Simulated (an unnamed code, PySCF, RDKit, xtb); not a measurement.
# Solving Si2H2ClF3, step by step

Only the formula Si2H2ClF3 is given. Aim: find the structure of lowest free energy at 298.15 K, then its properties.

Plan: many cheap relaxations first (GFN2-xTB), then density-functional screening, relaxation at PBE0-D3(BJ)/def2-SVP, vibrations and a final energy. The numbers are computed, not measured.

7 further runs of the same task are left out: 7 set aside as unsound or not needed.

## 1. Possible bonding patterns

A program enumerates the bonding patterns with one Lewis structure each (two rings at most, one unusual centre or charged pair), with their diastereomers. O–O, O–halogen and N–halogen bonds and N–N–N chains are not drawn. That gives 4 candidates.

| label | SMILES | spin |
| --- | --- | --- |
| c276 | F[SiH](F)[Si@H](F)Cl | singlet |
| c346 | F[Si](F)(F)[SiH2]Cl | singlet |
| c452 | F[Si-](F)(F)([SiH2+])Cl | singlet |
| c597 | F[SiH2][Si](F)(F)Cl | singlet |

Candidates are built by distance geometry, with a force field where one applies, in up to four conformers (letters a to d). 6 starts with atoms placed at random are added, to find patterns that the rules miss.

## 2. Cheap relaxation of all starts

All 15 starts are relaxed the same way. One of them, c346a (enumerated, embedded by distance geometry and MMFF94), in full:

start.xyz

```xyz
8
c346a
Cl    -0.591463     0.744314     2.199642
F     -1.384001    -0.621554    -2.636174
F     -3.183223     0.295840    -0.932672
F     -2.041120    -1.994788    -0.534903
Si    -1.786951    -0.513088    -1.065766
Si    -0.114180     0.570268     0.149845
H      1.174304    -0.153575     0.082522
H      0.108113     2.005667    -0.380366
```

Command:

```
$ xtb start.xyz --gfn 2 --opt
```

Log, cut to the lines that bear on the results:

```text
* xtb version 6.7.1
[...]
          :  # basis functions                  44          :
[...]
          :  # electrons                        38          :
[...]
          :  Hamiltonian                  GFN2-xTB          :
[...]
          :  net charge                          0          :
          :  unpaired electrons                  0          :
[...]
   *** convergence criteria satisfied after 16 iterations ***
[...]
   *** GEOMETRY OPTIMIZATION CONVERGED AFTER 9 ITERATIONS ***
[...]
   *** convergence criteria satisfied after 3 iterations ***
[...]
         ::                     SUMMARY                     ::
         :::::::::::::::::::::::::::::::::::::::::::::::::::::
         :: total energy             -23.459479657679 Eh    ::
         :: gradient norm              0.000238223363 Eh/a0 ::
         :: HOMO-LUMO gap              5.063373644321 eV    ::
         ::.................................................::
         :: SCC energy               -23.535122374362 Eh    ::
         :: -> isotropic ES            0.060833786108 Eh    ::
         :: -> anisotropic ES         -0.000780703607 Eh    ::
         :: -> anisotropic XC         -0.003300550762 Eh    ::
         :: -> dispersion             -0.006020688388 Eh    ::
         :: repulsion energy           0.075642716683 Eh    ::
         :: add. restraining           0.000000000000 Eh    ::
         :: total charge              -0.000000000000 e     ::
         :::::::::::::::::::::::::::::::::::::::::::::::::::::
[...]
        19        2.0000           -0.4288886             -11.6707 (HOMO)
        20                         -0.2428130              -6.6073 (LUMO)
[...]
          | TOTAL ENERGY              -23.459479657679 Eh   |
          | GRADIENT NORM               0.000238223363 Eh/α |
          | HOMO-LUMO GAP               5.063373644321 eV   |
           -------------------------------------------------
[...]
```

## 3. The minima found

13 of the 15 relaxations converged; 4 ended on a minimum already found. 9 distinct structures remain:

| label | start | SMILES after | spin | energy (kcal/mol) | note |
| --- | --- | --- | --- | --- | --- |
| c276b | drawn and random | F[SiH](F)[Si@H](F)Cl | singlet | 0.0 |  |
| c346a | drawn | F[Si](F)(F)[SiH2]Cl | singlet | 4.5 |  |
| c452c | drawn | F[SiH2][Si](F)(F)Cl | singlet | 5.5 | bonds changed |
| c597a | drawn | F[SiH2][Si](F)(F)Cl | singlet | 5.7 |  |
| c597b | drawn | F[SiH2][Si](F)(F)Cl | singlet | 6.6 |  |
| c452a | drawn | [F][Si]([F])([F])([SiH2])[Cl] ‡ | singlet | 53.3 |  |
| c693 | random | [ClH].[F][SiH][Si]([F])[F] ‡ | singlet | 63.7 | fell apart |
| c358 | random | [FH].[F][SiH]([F])[Si][Cl] ‡ | singlet | 71.7 | fell apart |
| c935 | random | [FH].[F][SiH].[F][Si][Cl] ‡ | singlet | 113.4 | fell apart |

‡ marks the bonded skeleton alone, with all bonds drawn single: no Lewis structure was assigned that passes a check against the bond lengths.

## 4. Screening with a density functional

A choice of the minima (the low ones first, few conformers of a pattern, up to a cap) and the lowest that fell apart get a single point at r2SCAN-D4/def2-SVP on the tight-binding geometry, and one at HF/STO-3G for comparison. The lowest singlets are also tried as triplets at the same geometry (label ending in t). Within 40 kcal/mol but not screened, among others: c597b. The first, c276b:

input.yaml

```yaml
crystal:
  periodic: [false, false, false]
  atoms:
    - symbol: Cl
      position_ang: [-0.326270, -2.558362, 2.230806]
    - symbol: F
      position_ang: [-0.549160, 1.164420, -0.975675]
    - symbol: F
      position_ang: [-0.813285, 1.362753, 1.461995]
    - symbol: F
      position_ang: [-0.220346, -2.524075, -0.657048]
    - symbol: Si
      position_ang: [-1.122276, 0.339852, 0.269894]
    - symbol: Si
      position_ang: [0.149523, -1.540256, 0.569430]
    - symbol: H
      position_ang: [-2.564258, 0.343945, 0.110803]
    - symbol: H
      position_ang: [1.601235, -1.438053, 0.458194]
basis:
  gaussian: {orbitals: def2-SVP}
output: {orbitals: {seedname: orbitals}}
scf: {lower_state_search: off}
hamiltonian: {xc: r2scan, dispersion: d4}
```

Command:

```
$ dft run input.yaml --threads 2 --pin off --max-ram 4350MiB --events-out events.jsonl --progress --plain --runs-dir runs
```

Log, cut to the lines that bear on the results:

```text
Warning: RAYON_NUM_THREADS=2 ignored (pool sized by the plan → 2); use --threads N
Functional definition: r2SCAN
  name "r2SCAN"
[...]
1147 factors; their error is unknown
[...]
mean field -36445.84028364 eV, -1339.3599265460 hartree, gradient 9.4e-7 eV, S^2 0.000000; 0 other end points of the search recorded, 0 dependent functions left out
reference -36445.84029215 eV, -1339.3599268585 hartree; 37, 37 occupied and 69, 69 virtual orbitals, 1147 factors
Total energy: -36445.89246203 eV, -1339.3618440663 hartree
Checks for a lower state left out: stability, starts, cluster_reference, orbital_swaps, neighbouring_geometries, increment
```

Wall time 1.1 s (2 threads of INTEL XEON PLATINUM 8581C at 2.10GHz (Emerald Rapids), shared host).

Relative energies in kcal/mol, each column from its lowest structure that stays in one piece:

```
 label                        SMILES     spin  GFN2-xTB  HF/STO-3G  r2SCAN-D4/def2-SVP
 c346a           F[Si](F)(F)[SiH2]Cl  singlet       4.5        0.0                 0.0
 c597a           F[SiH2][Si](F)(F)Cl  singlet       5.7        6.1                 4.8
 c452c           F[SiH2][Si](F)(F)Cl  singlet       5.5        6.6                 5.1
 c276b          F[SiH](F)[Si@H](F)Cl  singlet       0.0        8.8                 6.7
  c693  [ClH].[F][SiH][Si]([F])[F] ‡  singlet      63.7      134.8               104.6
c597at           F[SiH2][Si](F)(F)Cl  triplet         –          –               129.9
c346at           F[Si](F)(F)[SiH2]Cl  triplet         –          –               132.6
```

‡ marks the bonded skeleton alone, with all bonds drawn single: no Lewis structure was assigned that passes a check against the bond lengths.

## 5. Refinement at PBE0-D3(BJ)/def2-SVP

4 candidates are relaxed at PBE0-D3(BJ)/def2-SVP (chosen among the lowest in one piece). The first, c346a:

input.yaml

```yaml
basis:
  gaussian: {orbitals: def2-SVP}
crystal:
  periodic: [false, false, false]
  atoms:
    - {symbol: Cl, position_ang: [-0.550963, 0.757997, 2.130599]}
    - {symbol: F, position_ang: [-1.399915, -0.587258, -2.532227]}
    - {symbol: F, position_ang: [-3.191759, 0.200983, -1.013785]}
    - {symbol: F, position_ang: [-2.086219, -1.970201, -0.596191]}
    - {symbol: Si, position_ang: [-1.748443, -0.466045, -0.985589]}
    - {symbol: Si, position_ang: [-0.102891, 0.597008, 0.183126]}
    - {symbol: H, position_ang: [1.156575, -0.142248, 0.056012]}
    - {symbol: H, position_ang: [0.105094, 1.942848, -0.359817]}
hamiltonian: {xc: {name: PBE0}, dispersion: d3bj}
scf: {lower_state_search: off}
relax: {f_tol: 0.003}
```

Command:

```
$ dft run input.yaml --threads 2 --pin off --max-ram 4350MiB --events-out events.jsonl --progress --plain --runs-dir runs
```

Log, cut to the lines that bear on the results:

```text
Warning: RAYON_NUM_THREADS=2 ignored (pool sized by the plan → 2); use --threads N
[...]
Functional definition: PBE0
  name "PBE0"
[...]
1036 factors; integrals over basis functions are off by at most 3.7e-4 eV
[...]
mean field -36433.17003944 eV, -1338.8943036597 hartree, gradient 3.0e-6 eV, S^2 0.000000; 0 other end points of the search recorded, 0 dependent functions left out
[...]
Atom 4 at    -1.769729    -0.485595    -1.030712 Å, force    -0.001065    -0.000634     0.000336 eV/Å
Atom 5 at    -0.083341     0.599828     0.147985 Å, force    -0.000982    -0.000532     0.000430 eV/Å
Atom 6 at     1.185071    -0.170960     0.038058 Å, force     0.001255    -0.000765     0.000242 eV/Å
Atom 7 at     0.099645     1.976694    -0.386622 Å, force    -0.000080     0.001676     0.000069 eV/Å
Dipole moment:     0.365613     0.181062    -0.019132 e Å
Checks for a lower state left out: stability, starts, cluster_reference, orbital_swaps, neighbouring_geometries, increment
```

Run time: 8.7 s. Hardware: 2 threads of INTEL XEON PLATINUM 8581C at 2.10GHz (Emerald Rapids), shared host.

Energy change by step (eV): 0.0000, -0.1705, -0.2141, -0.2178, -0.2199, -0.2202, -0.2204.

After the run. Bond lengths: F2–Si5 1.607 Å, F3–Si5 1.605 Å, F4–Si5 1.605 Å, Cl1–Si6 2.067 Å, Si5–Si6 2.326 Å, Si6–H7 1.488 Å, Si6–H8 1.488 Å. Some angles: F2–Si5–F3 107.4°, F2–Si5–F4 107.3°, F2–Si5–Si6 110.6°, F3–Si5–F4 107.4°, F3–Si5–Si6 111.9°, F4–Si5–Si6 111.9°, Cl1–Si6–Si5 107.3°, Cl1–Si6–H7 109.8°, Cl1–Si6–H8 109.8°, Si5–Si6–H7 109.8°.

## 6. The relaxed candidates

```
label     spin  r2SCAN-D4/def2-SVP (kcal/mol)  PBE0-D3(BJ)/def2-SVP, relaxed (kcal/mol)   time                   note
c346a  singlet                            0.0                                       0.0  8.7 s                       
c597a  singlet                            4.8                                       4.4   12 s                       
c452c  singlet                            5.1                                       4.4   17 s  same minimum as c597a
c276b  singlet                            6.7                                       6.0   14 s
```

c346a: Bond lengths: F2–Si5 1.607 Å, F3–Si5 1.605 Å, F4–Si5 1.605 Å, Cl1–Si6 2.067 Å, Si5–Si6 2.326 Å, Si6–H7 1.488 Å, Si6–H8 1.488 Å. Some angles: F2–Si5–F3 107.4°, F2–Si5–F4 107.3°, F2–Si5–Si6 110.6°, F3–Si5–F4 107.4°, F3–Si5–Si6 111.9°, F4–Si5–Si6 111.9°, Cl1–Si6–Si5 107.3°, Cl1–Si6–H7 109.8°, Cl1–Si6–H8 109.8°, Si5–Si6–H7 109.8°.

c597a: Bond lengths: F2–Si5 1.626 Å, Cl1–Si6 2.040 Å, F3–Si6 1.610 Å, F4–Si6 1.612 Å, Si5–Si6 2.332 Å, Si5–H7 1.488 Å, Si5–H8 1.488 Å. Some angles: F2–Si5–Si6 107.3°, Cl1–Si6–F3 108.3°, Cl1–Si6–F4 108.4°, Cl1–Si6–Si5 112.2°, F3–Si6–F4 106.6°, F3–Si6–Si5 112.1°, F4–Si6–Si5 109.1°, F2–Si5–H7 109.2°, F2–Si5–H8 109.1°, Si6–Si5–H7 110.8°.

c452c: Bond lengths: Cl1–Si5 2.040 Å, F2–Si5 1.610 Å, F4–Si5 1.612 Å, F3–Si6 1.626 Å, Si5–Si6 2.332 Å, Si6–H7 1.488 Å, Si6–H8 1.488 Å. Some angles: Cl1–Si5–F2 108.3°, Cl1–Si5–F4 108.4°, Cl1–Si5–Si6 112.2°, F2–Si5–F4 106.6°, F2–Si5–Si6 112.0°, F4–Si5–Si6 109.1°, F3–Si6–Si5 107.3°, F3–Si6–H7 109.2°, F3–Si6–H8 109.1°, Si5–Si6–H7 110.8°.

c276b: Bond lengths: F2–Si5 1.617 Å, F3–Si5 1.617 Å, Cl1–Si6 2.057 Å, F4–Si6 1.622 Å, Si5–Si6 2.338 Å, Si5–H7 1.483 Å, Si6–H8 1.484 Å. Some angles: F2–Si5–F3 107.3°, F2–Si5–Si6 109.3°, F3–Si5–Si6 107.1°, Cl1–Si6–F4 108.4°, Cl1–Si6–Si5 106.4°, F4–Si6–Si5 108.2°, F2–Si5–H7 108.8°, F3–Si5–H7 108.8°, Si6–Si5–H7 115.2°, Cl1–Si6–H8 109.2°.

## 7. Are they minima? Harmonic frequencies

The lowest few in one piece go on as finalists. Harmonic vibrations at PBE0-D3(BJ)/def2-SVP test each finalist and give the zero-point energy and the thermal terms. The first, c346a:

input.yaml

```yaml
basis:
  gaussian:
    orbitals: def2-SVP
crystal:
  periodic: [false, false, false]
  atoms:
    - {symbol: Cl, position_ang: [-0.676929, 0.690750, 2.125316]}
    - {symbol: F, position_ang: [-1.390983, -0.595968, -2.588846]}
    - {symbol: F, position_ang: [-3.168272, 0.295390, -0.932237]}
    - {symbol: F, position_ang: [-2.013984, -1.977054, -0.490813]}
    - {symbol: Si, position_ang: [-1.769729, -0.485595, -1.030712]}
    - {symbol: Si, position_ang: [-0.083341, 0.599828, 0.147985]}
    - {symbol: H, position_ang: [1.185071, -0.170960, 0.038058]}
    - {symbol: H, position_ang: [0.099645, 1.976694, -0.386622]}
hamiltonian:
  xc: pbe0
  dispersion: d3bj
scf:
  lower_state_search: "off"
phonons: {}
```

Command:

```
$ dft run input.yaml --threads 2 --pin off --max-ram 4350MiB --events-out events.jsonl --progress --plain --runs-dir runs
```

Log, cut to the lines that bear on the results:

```text
Warning: RAYON_NUM_THREADS=2 ignored (pool sized by the plan → 2); use --threads N
[... 2 set-up lines as earlier in the session ...]
[...]
1034 factors; integrals over basis functions are off by at most 3.7e-4 eV
[...]
mean field -36433.38969247 eV, -1338.9023757598 hartree, gradient 2.5e-6 eV, S^2 0.000000; 0 other end points of the search recorded, 0 dependent functions left out
[...]
Atom 6 at     1.185071    -0.170960     0.038058 Å, force     0.001251    -0.000768     0.000228 eV/Å
Atom 7 at     0.099645     1.976694    -0.386622 Å, force    -0.000084     0.001678     0.000051 eV/Å
Dipole moment:     0.365615     0.181062    -0.019135 e Å
Vibrations: 34.09 73.50 132.55 177.20 291.45 291.79 316.16 491.79 499.38 568.31 689.29 802.13 876.70 926.94 978.13 982.81 2257.93 2269.30 cm⁻¹, zero-point energy 0.784786 eV
Checks for a lower state left out: stability, starts, cluster_reference, orbital_swaps, neighbouring_geometries, increment
```

Run time: 51 s. Hardware: 2 threads of INTEL XEON PLATINUM 8581C at 2.10GHz (Emerald Rapids), shared host.

## 8. Thermal terms of the finalists

At 298.15 K and 1 atm, ideal gas, rigid rotor and harmonic oscillator:

```
label                SMILES     spin  point group  lowest mode (cm⁻¹)  zero-point (kcal/mol)  G − E (kcal/mol)
c346a   F[Si](F)(F)[SiH2]Cl  singlet           Cs                  34                   18.1              -3.7
c597a   F[SiH2][Si](F)(F)Cl  singlet           C1                  42                   18.1              -4.1
c276b  F[SiH](F)[Si@H](F)Cl  singlet           C1                  33                   18.3              -4.0
```

Chiral structures get −RT ln 2 for their mirror image.

## 9. The final energy

Each finalist gets a single point at CCSD(T)/def2-SVP + MP2/def2-TZVPP - MP2/def2-SVP.

c346a, CCSD(T)/def2-SVP:

input.yaml

```yaml
crystal:
  periodic: [false, false, false]
  atoms:
    - symbol: Cl
      position_ang: [-0.676929, 0.690750, 2.125316]
    - symbol: F
      position_ang: [-1.390983, -0.595968, -2.588846]
    - symbol: F
      position_ang: [-3.168272, 0.295390, -0.932237]
    - symbol: F
      position_ang: [-2.013984, -1.977054, -0.490813]
    - symbol: Si
      position_ang: [-1.769729, -0.485595, -1.030712]
    - symbol: Si
      position_ang: [-0.083341, 0.599828, 0.147985]
    - symbol: H
      position_ang: [1.185071, -0.170960, 0.038058]
    - symbol: H
      position_ang: [0.099645, 1.976694, -0.386622]
basis:
  gaussian:
    orbitals: def2-SVP
magnetization:
  spin_polarized: false
correlation:
  method: ccsd_t
  frozen_orbitals: {Si: 5, H: 0, Cl: 5, F: 1}
```

Command:

```
$ dft run input.yaml --threads 2 --pin off --max-ram 4350MiB --events-out events.jsonl --progress --plain --runs-dir runs
```

Log, cut to the lines that bear on the results:

```text
Warning: RAYON_NUM_THREADS=2 ignored (pool sized by the plan → 2); use --threads N
Functional definition: HF
  name "HF"
[...]
978 factors; integrals over basis functions are off by at most 9.0e-4 eV
[...]
mean field -36368.32723829 eV, -1336.5113746696 hartree, gradient 2.0e-6 eV, S^2 0.000000; 0 other end points of the search recorded, 0 dependent functions left out
18 core orbitals not correlated: weight in the atoms' cores, before any rotation towards them, 1.000 or more for the frozen orbitals, at most 0.000 for the correlated occupied ones
reference -36368.32723829 eV, -1336.5113746696 hartree; 19, 19 occupied and 69, 69 virtual orbitals, 978 factors
second order -23.63482595 eV of doubles, -0.00000000 eV of singles
cycle   1  -24.02515451 eV  change   -3.9e-1 eV  update   1.1e-1
[...]
cycle   9  -24.65355273 eV  change   -6.1e-6 eV  update   1.0e-5
perturbative correction -0.43898256 eV, -0.0161323114 hartree
Total energy: -36393.41977357 eV, -1337.4335083329 hartree
```

Wall time 6.6 s (2 threads of INTEL XEON PLATINUM 8581C at 2.10GHz (Emerald Rapids), shared host).

## 10. c346a at MP2/def2-TZVPP

input.yaml

```yaml
crystal:
  periodic: [false, false, false]
  atoms:
    - {symbol: Cl, position_ang: [-0.676929, 0.690750, 2.125316]}
    - {symbol: F, position_ang: [-1.390983, -0.595968, -2.588846]}
    - {symbol: F, position_ang: [-3.168272, 0.295390, -0.932237]}
    - {symbol: F, position_ang: [-2.013984, -1.977054, -0.490813]}
    - {symbol: Si, position_ang: [-1.769729, -0.485595, -1.030712]}
    - {symbol: Si, position_ang: [-0.083341, 0.599828, 0.147985]}
    - {symbol: H, position_ang: [1.185071, -0.170960, 0.038058]}
    - {symbol: H, position_ang: [0.099645, 1.976694, -0.386622]}
basis:
  gaussian: {orbitals: def2-TZVPP}
correlation: {method: mp2, frozen_orbitals: {Si: 5, H: 0, Cl: 5, F: 1}}
```

Command:

```
$ dft run input.yaml --threads 2 --pin off --max-ram 4350MiB --events-out events.jsonl --progress --plain --runs-dir runs
```

Log, cut to the lines that bear on the results:

```text
Warning: RAYON_NUM_THREADS=2 ignored (pool sized by the plan → 2); use --threads N
[... 2 set-up lines as earlier in the session ...]
[...]
1518 factors; integrals over basis functions are off by at most 8.4e-4 eV
[...]
mean field -36389.35818862 eV, -1337.2842478388 hartree, gradient 1.3e-6 eV, S^2 0.000000; 0 other end points of the search recorded, 0 dependent functions left out
18 core orbitals not correlated: weight in the atoms' cores, before any rotation towards them, 1.000 or more for the frozen orbitals, at most 0.000 for the correlated occupied ones
reference -36389.35818862 eV, -1337.2842478388 hartree; 19, 19 occupied and 210, 210 virtual orbitals, 1518 factors
second order -31.69574798 eV of doubles, -0.00000000 eV of singles
Total energy: -36421.05393659 eV, -1338.4490450928 hartree
```

Wall time 5.1 s (2 threads of INTEL XEON PLATINUM 8581C at 2.10GHz (Emerald Rapids), shared host); peak memory 0.63 GiB.

## 11. c597a at CCSD(T)/def2-SVP

input.yaml

```yaml
crystal:
  periodic: [false, false, false]
  atoms:
    - {symbol: Cl, position_ang: [2.205995, -1.048518, 2.542755]}
    - {symbol: F, position_ang: [1.535112, -0.020775, -1.216776]}
    - {symbol: F, position_ang: [-0.438791, 0.193366, 2.016461]}
    - {symbol: F, position_ang: [-0.416285, -2.387863, 2.134444]}
    - {symbol: Si, position_ang: [0.636384, -1.283582, -0.725251]}
    - {symbol: Si, position_ang: [0.403229, -1.110822, 1.589110]}
    - {symbol: H, position_ang: [-0.690984, -1.229601, -1.396116]}
    - {symbol: H, position_ang: [1.348960, -2.547255, -1.056972]}
basis:
  gaussian:
    orbitals: def2-SVP
correlation:
  method: ccsd_t
  frozen_orbitals: {Si: 5, H: 0, Cl: 5, F: 1}
```

Command:

```
$ dft run input.yaml --threads 2 --pin off --max-ram 4350MiB --events-out events.jsonl --progress --plain --runs-dir runs
```

Log, cut to the lines that bear on the results:

```text
Warning: RAYON_NUM_THREADS=2 ignored (pool sized by the plan → 2); use --threads N
[... 2 set-up lines as earlier in the session ...]
[...]
973 factors; integrals over basis functions are off by at most 1.2e-3 eV
[...]
mean field -36368.12414532 eV, -1336.5039111404 hartree, gradient 2.0e-6 eV, S^2 0.000000; 0 other end points of the search recorded, 0 dependent functions left out
18 core orbitals not correlated: weight in the atoms' cores, before any rotation towards them, 1.000 or more for the frozen orbitals, at most 0.000 for the correlated occupied ones
reference -36368.12414532 eV, -1336.5039111404 hartree; 19, 19 occupied and 69, 69 virtual orbitals, 973 factors
second order -23.63234465 eV of doubles, -0.00000000 eV of singles
cycle   1  -24.00751325 eV  change   -3.8e-1 eV  update   1.1e-1
[...]
cycle   9  -24.64605698 eV  change   -8.3e-6 eV  update   1.2e-5
perturbative correction -0.44140191 eV, -0.0162212209 hartree
Total energy: -36393.21160420 eV, -1337.4258582496 hartree
```

It took 6.3 s on 2 threads of INTEL XEON PLATINUM 8581C at 2.10GHz (Emerald Rapids), shared host.

## 12. Free energies and the winner

Energies in kcal/mol from c346a; G adds the thermal terms to the CCSD(T)/def2-SVP + MP2/def2-TZVPP - MP2/def2-SVP energy. The columns left of the relaxed level are at the tight-binding geometries.

```
label                SMILES     spin  GFN2-xTB  HF/STO-3G  r2SCAN-D4/def2-SVP  PBE0-D3(BJ)/def2-SVP  HF/def2-SVP  MP2/def2-SVP  CCSD(T)/def2-SVP + MP2/def2-TZVPP - MP2/def2-SVP    G  share at equilibrium     T1
c346a   F[Si](F)(F)[SiH2]Cl  singlet       0.0        0.0                 0.0                   0.0          0.0           0.0                                               0.0  0.0               100.0 %  0.012
c597a   F[SiH2][Si](F)(F)Cl  singlet       1.2        6.1                 4.8                   4.4          4.7           4.7                                               5.3  4.9               < 0.1 %  0.012
c276b  F[SiH](F)[Si@H](F)Cl  singlet      -4.5        8.8                 6.7                   6.0          5.6           6.4                                               6.6  6.3               < 0.1 %  0.012
```

Lowest found: c346a, `F[Si](F)(F)[SiH2]Cl`, a singlet of point group Cs. Bond lengths: F2–Si5 1.607 Å, F3–Si5 1.605 Å, F4–Si5 1.605 Å, Cl1–Si6 2.067 Å, Si5–Si6 2.326 Å, Si6–H7 1.488 Å, Si6–H8 1.488 Å. Some angles: F2–Si5–F3 107.4°, F2–Si5–F4 107.3°, F2–Si5–Si6 110.6°, F3–Si5–F4 107.4°, F3–Si5–Si6 111.9°, F4–Si5–Si6 111.9°, Cl1–Si6–Si5 107.3°, Cl1–Si6–H7 109.8°, Cl1–Si6–H8 109.8°, Si5–Si6–H7 109.8°.

```xyz
8

Cl   -0.6769    0.6907    2.1253
F    -1.3910   -0.5960   -2.5888
F    -3.1683    0.2954   -0.9322
F    -2.0140   -1.9771   -0.4908
Si   -1.7697   -0.4856   -1.0307
Si   -0.0833    0.5998    0.1480
H     1.1851   -0.1710    0.0381
H     0.0996    1.9767   -0.3866
```

(Part 1 of 2 ends here.)
